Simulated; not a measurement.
**WAu: the effect of target pressure**

WAu:

```
W Au
1.0
     0.00000    2.90921    2.90921
     2.90921    0.00000    2.90921
     2.90921    2.90921    0.00000
W Au
1 1
Cartesian
  0.0000 0.0000 0.0000
  4.3638 4.3638 4.3638
```

The cell was built by a generator and needn't be a form met in nature.

Alike in all runs:

```yaml
Program: an electronic-structure code
Task: relaxation of cell and atoms
Functional: r2SCAN
Potentials_or_basis: built-in PAW
Cutoff: "500 eV (not typed: the program's choice for these potentials)"
k_mesh: 8 × 8 × 8
Occupations: fermi-dirac, width 0.05 eV
Spin: no spin polarisation
```

Each run relaxes the cell or the atoms first.

```csv
target pressure,relaxed volume (Å³/atom)
0 GPa,24.02
2 GPa,?
5 GPa,23.25
10 GPa,22.59
20 GPa,21.53
30 GPa,20.69
```

Problem. What does the run with target pressure 2 GPa give?

Solution. Relaxed volume 23.69 Å³/atom.

Worked out: In Murnaghan's law V^(-B') rises as a straight line in P. The other rows fit best with B' = 4.4, V0 = 24.02 Å³/atom and B0 = 142 GPa, which gives 23.69 Å³/atom at 2 GPa, against the run's 23.69.

Caveats: the plane-wave basis is chosen anew once the cell has moved, so the energies of steps on either side of that aren't comparable; the PAW data sets come from PBE, with cores solved anew for the run's functional, which leaves a small shift of forces and pressure; the volume moved by over 15 % (some runs).

Run times: 6 timed runs behind this (r2SCAN cell relaxation; inputs of 2 atoms) took 18 to 23 s of wall time each (median 19 s), on 2 threads of Intel Xeon Platinum 8488C (Sapphire Rapids). Launch command: `dft run input.yaml --threads 2 --pin off --max-ram 5632MiB --backend cpu --events-out ev --progress --plain --runs-dir out`. The hosts were shared with other jobs. The program was a development build.
